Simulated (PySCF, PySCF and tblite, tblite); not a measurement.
# C6H14B2O2: conformers and averaged spectra, part 4 of 4

PySCF and tblite. Atoms count from 0.

## 11. Shieldings, conformer 2: KT3/6-31G*

What the job is given:

```
{"job": {"xc": "KT3", "basis": "6-31G*", "kind": "nmr", "pop": false}, "charge": 0, "multiplicity": 1}
C      0.152028     2.428555     0.146322
B     -0.327933     0.938058    -0.052840
C     -1.850380     0.573698     0.154650
C     -2.143924    -0.922540     0.292817
C     -1.324723    -1.728506    -0.709238
C      0.164982    -1.608407    -0.404518
C      0.686134    -0.167580    -0.559072
B      2.145461     0.017370     0.061071
O      2.460090    -0.631380     1.211859
O      3.019437     0.841782    -0.575764
H     -0.626083     3.166379    -0.038556
H      0.457316     2.556920     1.185355
H      1.017959     2.679180    -0.460875
H     -2.371130     0.945863    -0.735698
H     -2.297839     1.113068     0.993103
H     -1.884634    -1.250029     1.302058
H     -3.210294    -1.115917     0.145959
H     -1.620328    -2.779803    -0.665067
H     -1.524182    -1.365185    -1.720122
H      0.345520    -1.932721     0.621328
H      0.728958    -2.275075    -1.061718
H      0.777417     0.050965    -1.631036
H      3.337426    -0.484366     1.567918
H      3.876986     0.969433    -0.166810
```

The program printed:

```text
coarse grid: 19544 points
cycle   1  E = -443.9325175546  dE =  1.049e+00  |g| = 1.213e+00  |ddm| = 4.376e+00
cycle   2  E = -443.4492638623  dE =  4.833e-01  |g| = 1.906e+00  |ddm| = 3.084e+00
cycle   3  E = -444.2611541941  dE = -8.119e-01  |g| = 1.304e-01  |ddm| = 2.032e+00
cycle   4  E = -444.2643300426  dE = -3.176e-03  |g| = 6.210e-02  |ddm| = 1.768e-01
cycle   5  E = -444.2652156403  dE = -8.856e-04  |g| = 1.601e-02  |ddm| = 6.791e-02
cycle   6  E = -444.2652681387  dE = -5.250e-05  |g| = 6.227e-03  |ddm| = 2.181e-02
cycle   7  E = -444.2652762349  dE = -8.096e-06  |g| = 1.390e-03  |ddm| = 5.694e-03
final grid: 187288 points
cycle   8  E = -444.0991545929  dE = -1.580e-04  |g| = 1.562e-02  |ddm| = 6.148e-02
cycle   9  E = -444.0990573862  dE =  9.721e-05  |g| = 2.731e-02  |ddm| = 3.009e-02
cycle  10  E = -444.0992010850  dE = -1.437e-04  |g| = 9.303e-04  |ddm| = 1.969e-02
cycle  11  E = -444.0992012479  dE = -1.629e-07  |g| = 4.104e-04  |ddm| = 1.142e-03
cycle  12  E = -444.0992012814  dE = -3.351e-08  |g| = 8.936e-05  |ddm| = 3.640e-04
cycle  13  E = -444.0992012830  dE = -1.517e-09  |g| = 3.482e-05  |ddm| = 1.145e-04
cycle  14  E = -444.0992012833  dE = -3.026e-10  |g| = 4.633e-06  |ddm| = 4.056e-05
converged SCF energy = -444.0992012833

GIAO shielding tensors (ppm)
atom      isotropic    diamagn.    paramagn.     s11        s22        s33       span
  0 C      181.199     253.345     -72.146    169.674    182.024    191.899     22.224
  1 B       39.523     190.318    -150.795     -8.517     -0.955    128.041    136.558
  2 C      165.862     247.537     -81.675    148.677    167.667    181.241     32.565
  3 C      164.907     244.699     -79.791    157.233    163.397    174.092     16.860
  4 C      162.748     245.052     -82.304    157.994    163.240    167.008      9.014
  5 C      163.257     245.398     -82.142    155.813    159.816    174.142     18.329
  6 C      161.963     247.919     -85.956    141.614    163.890    180.384     38.770
  7 B       90.301     200.460    -110.159     76.490     89.619    104.793     28.304
  8 O      223.360     386.435    -163.075    150.004    251.081    268.995    118.990
  9 O      221.410     384.337    -162.927    151.755    248.456    264.020    112.265
 10 H       31.878      30.881       0.998     28.016     30.955     36.664      8.648
 11 H       32.361      31.441       0.921     28.837     31.628     36.619      7.781
 12 H       31.345      31.666      -0.321     26.631     32.322     35.081      8.450
 13 H       31.340      30.775       0.565     27.115     30.841     36.065      8.950
 14 H       30.630      30.846      -0.216     26.184     30.549     35.156      8.972
 15 H       30.830      31.184      -0.355     27.667     29.428     35.394      7.727
 16 H       30.524      29.893       0.631     25.589     29.358     36.625     11.037
 17 H       30.642      29.952       0.690     26.142     29.183     36.600     10.458
 18 H       31.059      31.133      -0.074     27.853     29.733     35.593      7.740
 19 H       30.444      32.280      -1.836     25.532     31.496     34.303      8.772
 20 H       30.524      30.799      -0.275     25.250     30.646     35.677     10.427
 21 H       31.304      31.785      -0.481     26.630     32.402     34.880      8.250
 22 H       30.025      28.052       1.973     25.007     25.777     39.290     14.283
 23 H       29.819      27.462       2.357     24.606     25.709     39.144     14.538
```

Wall time 40 s (1 thread of Arm Neoverse V2, shared host); peak memory 0.72 GiB.

This run: HOMO -5.87 eV, LUMO -0.74 eV; dipole 2.60 D.

## 12. Single-point energy, conformer 2: r2SCAN/6-31G*

Changed since step 11:

```diff
@@ -1,2 +1,2 @@
-{"job": {"xc": "KT3", "basis": "6-31G*", "kind": "nmr", "pop": false}, "charge": 0, "multiplicity": 1}
+{"job": {"xc": "r2SCAN", "basis": "6-31G*", "kind": "sp"}, "charge": 0, "multiplicity": 1}
 C      0.152028     2.428555     0.146322
```

The program printed:

```text
coarse grid: 86408 points
cycle   1  E = -436.7938192855  dE =  9.601e-01  |g| = 1.105e+00  |ddm| = 4.366e+00
cycle   2  E = -436.5243639545  dE =  2.695e-01  |g| = 1.585e+00  |ddm| = 2.352e+00
cycle   3  E = -437.0590589296  dE = -5.347e-01  |g| = 1.164e-01  |ddm| = 1.464e+00
cycle   4  E = -437.0617240311  dE = -2.665e-03  |g| = 4.016e-02  |ddm| = 1.289e-01
cycle   5  E = -437.0620950281  dE = -3.710e-04  |g| = 1.162e-02  |ddm| = 5.002e-02
cycle   6  E = -437.0621236700  dE = -2.864e-05  |g| = 4.035e-03  |ddm| = 1.564e-02
cycle   7  E = -437.0621271312  dE = -3.461e-06  |g| = 9.899e-04  |ddm| = 3.756e-03
final grid: 187288 points
cycle   8  E = -437.0642330283  dE = -9.154e-07  |g| = 2.905e-03  |ddm| = 6.188e-03
cycle   9  E = -437.0642302483  dE =  2.780e-06  |g| = 4.819e-03  |ddm| = 5.612e-03
cycle  10  E = -437.0642346377  dE = -4.389e-06  |g| = 4.203e-04  |ddm| = 3.480e-03
cycle  11  E = -437.0642346748  dE = -3.705e-08  |g| = 8.411e-05  |ddm| = 3.943e-04
cycle  12  E = -437.0642346762  dE = -1.399e-09  |g| = 1.833e-05  |ddm| = 8.098e-05
cycle  13  E = -437.0642346763  dE = -7.265e-11  |g| = 4.331e-06  |ddm| = 2.085e-05
converged SCF energy = -437.0642346763
```

Run time: 38 s. Hardware: 1 thread of Arm Neoverse V2, shared host; peak memory 0.5 GiB.

This run: HOMO -5.96 eV, LUMO -0.42 eV; dipole 2.82 D.

## 13. Shieldings, conformer 3: KT3/6-31G*

What the job is given:

```
{"job": {"xc": "KT3", "basis": "6-31G*", "kind": "nmr", "pop": false}, "charge": 0, "multiplicity": 1}
C     -1.545510    -2.075871    -0.243493
B     -0.425724    -0.968756    -0.081704
C      0.752705    -1.189500     0.950423
C      2.035191    -0.428181     0.596092
C      1.723303     1.018610     0.225256
C      0.859570     1.083290    -1.033523
C     -0.508779     0.404701    -0.835259
B     -1.569756     1.329810    -0.004973
O     -2.836684     0.915654     0.222316
O     -1.264451     2.552739     0.472406
H     -1.102299    -3.046365    -0.462047
H     -2.088712    -2.207345     0.692565
H     -2.274865    -1.874585    -1.026614
H      0.992754    -2.242550     1.112482
H      0.393445    -0.815891     1.916240
H      2.734396    -0.451376     1.436064
H      2.521867    -0.917221    -0.251239
H      1.204619     1.492122     1.062342
H      2.655872     1.563246     0.054765
H      0.732485     2.125696    -1.347040
H      1.391887     0.574019    -1.841640
H     -0.973616     0.285285    -1.821110
H     -3.044360     0.034110    -0.082879
H     -0.375071     2.858123     0.298128
```

The program printed:

```text
coarse grid: 19544 points
cycle   1  E = -443.9394987844  dE =  1.053e+00  |g| = 1.205e+00  |ddm| = 4.358e+00
cycle   2  E = -443.4009996384  dE =  5.385e-01  |g| = 1.981e+00  |ddm| = 3.133e+00
cycle   3  E = -444.2535025186  dE = -8.525e-01  |g| = 2.174e-01  |ddm| = 2.141e+00
cycle   4  E = -444.2639199387  dE = -1.042e-02  |g| = 7.972e-02  |ddm| = 3.124e-01
cycle   5  E = -444.2654061350  dE = -1.486e-03  |g| = 1.973e-02  |ddm| = 1.007e-01
cycle   6  E = -444.2654946456  dE = -8.851e-05  |g| = 6.294e-03  |ddm| = 2.904e-02
cycle   7  E = -444.2655046924  dE = -1.005e-05  |g| = 1.414e-03  |ddm| = 7.629e-03
cycle   8  E = -444.2655051271  dE = -4.346e-07  |g| = 5.590e-04  |ddm| = 1.790e-03
final grid: 187288 points
cycle   9  E = -444.1026774378  dE = -1.720e-04  |g| = 1.562e-02  |ddm| = 6.419e-02
cycle  10  E = -444.1025665066  dE =  1.109e-04  |g| = 2.852e-02  |ddm| = 3.363e-02
cycle  11  E = -444.1027239048  dE = -1.574e-04  |g| = 1.412e-03  |ddm| = 2.271e-02
cycle  12  E = -444.1027243964  dE = -4.916e-07  |g| = 4.031e-04  |ddm| = 2.207e-03
cycle  13  E = -444.1027244374  dE = -4.094e-08  |g| = 8.786e-05  |ddm| = 5.005e-04
cycle  14  E = -444.1027244391  dE = -1.683e-09  |g| = 3.461e-05  |ddm| = 1.160e-04
cycle  15  E = -444.1027244393  dE = -2.393e-10  |g| = 1.079e-05  |ddm| = 3.443e-05
converged SCF energy = -444.1027244393

GIAO shielding tensors (ppm)
atom      isotropic    diamagn.    paramagn.     s11        s22        s33       span
  0 C      180.153     253.554     -73.402    169.090    178.760    192.608     23.518
  1 B       41.493     192.785    -151.292     -9.544      5.411    128.612    138.156
  2 C      167.780     248.371     -80.592    156.766    165.137    181.436     24.670
  3 C      164.281     244.600     -80.319    156.258    159.880    176.704     20.446
  4 C      163.786     246.931     -83.146    158.605    166.124    166.629      8.024
  5 C      161.626     246.502     -84.876    154.194    158.648    172.035     17.841
  6 C      156.401     251.166     -94.764    133.997    154.331    180.876     46.879
  7 B       90.427     200.103    -109.675     82.965     85.444    102.873     19.908
  8 O      206.334     391.178    -184.844     91.173    250.912    276.917    185.744
  9 O      221.373     391.704    -170.330    106.217    253.195    304.708    198.491
 10 H       31.614      30.902       0.712     27.803     30.442     36.596      8.793
 11 H       31.844      31.482       0.362     29.291     30.223     36.019      6.727
 12 H       31.924      32.248      -0.324     28.662     31.635     35.475      6.812
 13 H       30.865      31.502      -0.637     26.157     30.654     35.785      9.628
 14 H       31.489      32.078      -0.589     28.507     30.384     35.577      7.070
 15 H       30.455      30.291       0.164     25.502     29.237     36.625     11.123
 16 H       30.904      31.392      -0.488     27.150     29.667     35.895      8.745
 17 H       30.892      33.147      -2.255     27.095     31.307     34.273      7.178
 18 H       30.676      30.786      -0.110     26.030     29.299     36.699     10.669
 19 H       30.650      32.105      -1.454     26.852     29.506     35.592      8.740
 20 H       30.596      31.895      -1.299     26.921     29.195     35.673      8.752
 21 H       30.376      32.275      -1.899     25.733     31.545     33.850      8.117
 22 H       28.848      31.135      -2.287     22.538     28.923     35.082     12.544
 23 H       28.290      31.264      -2.974     22.177     29.192     33.502     11.325
```

Wall time 42 s (1 thread of Arm Neoverse V2, shared host); peak memory 0.72 GiB.

This run: HOMO -6.21 eV, LUMO -1.14 eV; dipole 2.17 D.

## 14. Single-point energy, conformer 3: r2SCAN/6-31G*

Changed since step 13:

```diff
@@ -1,2 +1,2 @@
-{"job": {"xc": "KT3", "basis": "6-31G*", "kind": "nmr", "pop": false}, "charge": 0, "multiplicity": 1}
+{"job": {"xc": "r2SCAN", "basis": "6-31G*", "kind": "sp"}, "charge": 0, "multiplicity": 1}
 C     -1.545510    -2.075871    -0.243493
```

The program printed:

```text
coarse grid: 86408 points
cycle   1  E = -436.8043367084  dE =  9.651e-01  |g| = 1.097e+00  |ddm| = 4.348e+00
cycle   2  E = -436.4980192574  dE =  3.063e-01  |g| = 1.642e+00  |ddm| = 2.389e+00
cycle   3  E = -437.0595616660  dE = -5.615e-01  |g| = 1.778e-01  |ddm| = 1.545e+00
cycle   4  E = -437.0663216383  dE = -6.760e-03  |g| = 5.194e-02  |ddm| = 2.116e-01
cycle   5  E = -437.0669514388  dE = -6.298e-04  |g| = 1.440e-02  |ddm| = 7.160e-02
cycle   6  E = -437.0669989017  dE = -4.746e-05  |g| = 4.206e-03  |ddm| = 2.056e-02
cycle   7  E = -437.0670033676  dE = -4.466e-06  |g| = 8.456e-04  |ddm| = 4.806e-03
final grid: 187288 points
cycle   8  E = -437.0692954394  dE = -1.167e-06  |g| = 2.622e-03  |ddm| = 6.437e-03
cycle   9  E = -437.0692934732  dE =  1.966e-06  |g| = 4.105e-03  |ddm| = 5.598e-03
cycle  10  E = -437.0692968499  dE = -3.377e-06  |g| = 3.069e-04  |ddm| = 3.371e-03
cycle  11  E = -437.0692968725  dE = -2.259e-08  |g| = 6.794e-05  |ddm| = 3.673e-04
cycle  12  E = -437.0692968736  dE = -1.045e-09  |g| = 1.512e-05  |ddm| = 8.139e-05
cycle  13  E = -437.0692968736  dE = -5.161e-11  |g| = 4.432e-06  |ddm| = 1.792e-05
converged SCF energy = -437.0692968736
```

Run time: 38 s. Hardware: 1 thread of Arm Neoverse V2, shared host; peak memory 0.5 GiB.

In short: HOMO -6.37 eV, LUMO -0.88 eV; dipole 2.39 D.

## 15. The ensemble: properties at KT3/6-31G*

What the job is given:

```
{"job": {"study": "conf", "smiles": "CB1CCCC[C@@H]1B(O)O", "search": {"seed": 1543, "n_embed": 200, "ff_keep": 26, "window": 1.5, "nmax": 10, "temps": [180, 298.15, 320, 450, 800], "t_ref": 298.15, "order": 0.0005, "w0": 50.0}, "level": {"nmr": {"xc": "KT3", "basis": "6-31G*"}, "sp": {"xc": "r2SCAN", "basis": "6-31G*"}, "change": "KT3/6-31G*; energies r2SCAN/6-31G*", "top": 4}, "kind": "conf"}, "charge": 0, "multiplicity": 1}
C     -1.545510    -2.075871    -0.243493
B     -0.425724    -0.968756    -0.081704
C      0.752705    -1.189500     0.950423
C      2.035191    -0.428181     0.596092
C      1.723303     1.018610     0.225256
C      0.859570     1.083290    -1.033523
C     -0.508779     0.404701    -0.835259
B     -1.569756     1.329810    -0.004973
O     -2.836684     0.915654     0.222316
O     -1.264451     2.552739     0.472406
H     -1.102299    -3.046365    -0.462047
H     -2.088712    -2.207345     0.692565
H     -2.274865    -1.874585    -1.026614
H      0.992754    -2.242550     1.112482
H      0.393445    -0.815891     1.916240
H      2.734396    -0.451376     1.436064
H      2.521867    -0.917221    -0.251239
H      1.204619     1.492122     1.062342
H      2.655872     1.563246     0.054765
H      0.732485     2.125696    -1.347040
H      1.391887     0.574019    -1.841640
H     -0.973616     0.285285    -1.821110
H     -3.044360     0.034110    -0.082879
H     -0.375071     2.858123     0.298128
```

The program printed:

```text
conformer  sym    E(xTB)   E(DFT)   G(298.15 K)  weight  dipole/D
    1     C1      0.000    2.520    2.058   0.0298    3.064
    2     C1      0.659    3.390    2.687   0.0103    2.824
    3     C1      0.686    0.000    0.000   0.9599    2.388

mean shielding (ppm) by class
class atoms           180 K   298.15 K      320 K      450 K      800 K
  0 C  0            180.154    180.178    180.187    180.254    180.423
  1 B  1             41.487      41.41     41.384     41.186     40.727
  2 C  2            167.774      167.7    167.675    167.486    167.046
  3 C  3            164.281    164.287     164.29    164.312    164.377
  4 C  4            163.788    163.804    163.808     163.83    163.839
  5 C  5            161.627    161.647    161.655    161.722    161.909
  6 C  6            156.409    156.526    156.568    156.902    157.751
  7 B  7             90.429     90.451     90.457     90.502     90.588
  8 O  8,9          213.873    214.142    214.235    214.941    216.636
  9 H  10,11,12      31.794     31.793     31.793     31.793     31.794
 10 H  13            30.865     30.864     30.864     30.869     30.895
 11 H  14            31.488     31.476     31.471     31.432     31.326
 12 H  15            30.455     30.459     30.461     30.475     30.515
 13 H  16            30.904       30.9     30.898     30.884     30.842
 14 H  17            30.889     30.861     30.851     30.785     30.644
 15 H  18            30.677     30.683     30.686     30.705     30.757
 16 H  19            30.649     30.636     30.632       30.6     30.529
 17 H  20            30.597     30.601     30.602      30.61     30.624
 18 H  21            30.376     30.382     30.384      30.41      30.49
 19 H  22,23         28.573     28.624     28.641     28.771     29.075
```

Run time: 3.9 min. Hardware: 1 thread of Arm Neoverse V2, shared host. This counts the runs that the step sums up.

Against the first level, at 298 K (shieldings, ppm; largest changes first):

```tsv
atoms	PBE0/6-31G*	KT3/6-31G*	change
B1	34.9	41.4	+6.5
C3	169.3	164.3	-5.0
C5	166.6	161.6	-5.0
C4	168.2	163.8	-4.4
O8, O9	218.4	214.1	-4.2
C2	170.7	167.7	-3.0
B7	87.6	90.5	+2.8
C6	159.0	156.5	-2.5
C0	182.5	180.2	-2.3
H22, H23	28.33	28.62	+0.29
```

Weights: from PBE0/6-31G* energies 1: 5 %, 2: 2 %, 3: 93 %; from r2SCAN/6-31G* energies 1: 3 %, 2: 1 %, 3: 96 % (with a dispersion term where the level has one and the same thermal terms, so they don't follow from the SCF energies alone). Times: 2.1 min and 3.9 min.

## 16. What came out

The summary covers parts 1 to 4.

| quantity | value |
| --- | --- |
| conformers | 3; the first in weight is no. 3 (C1), 93 % at 298 K |
| root-mean-square dipole | 2.50 D |
| averaged 13C shifts (PBE0/6-31G*) | 37.4, 29.8, 28.2, 27.1, 25.7, 13.9 ppm |
| averaged 1H shifts (PBE0/6-31G*) | 4.08, 2.08, 2.06, 1.88, 1.87, 1.86, 1.72, 1.66, 1.61, 0.99, 0.83 ppm |

**Reading.** At 298 K conformer 3 holds 93 % of the ensemble (99 % at 180 K, 57 % at 800 K). xTB puts no. 1 lowest, DFT no. 3. Among conformers over 5 %, H22, H23 differ by 1.31 ppm, while the average moves by 0.54 ppm from 180 to 800 K. Protons on O, N, S or Se exchange and bind to solvent, so their values hold for the lone molecule only. Going from PBE0/6-31G* to KT3/6-31G* moves B1 most, by 6.5 ppm of raw shielding; the energies behind both averages, dispersion terms included where typed, rank the same conformer first.
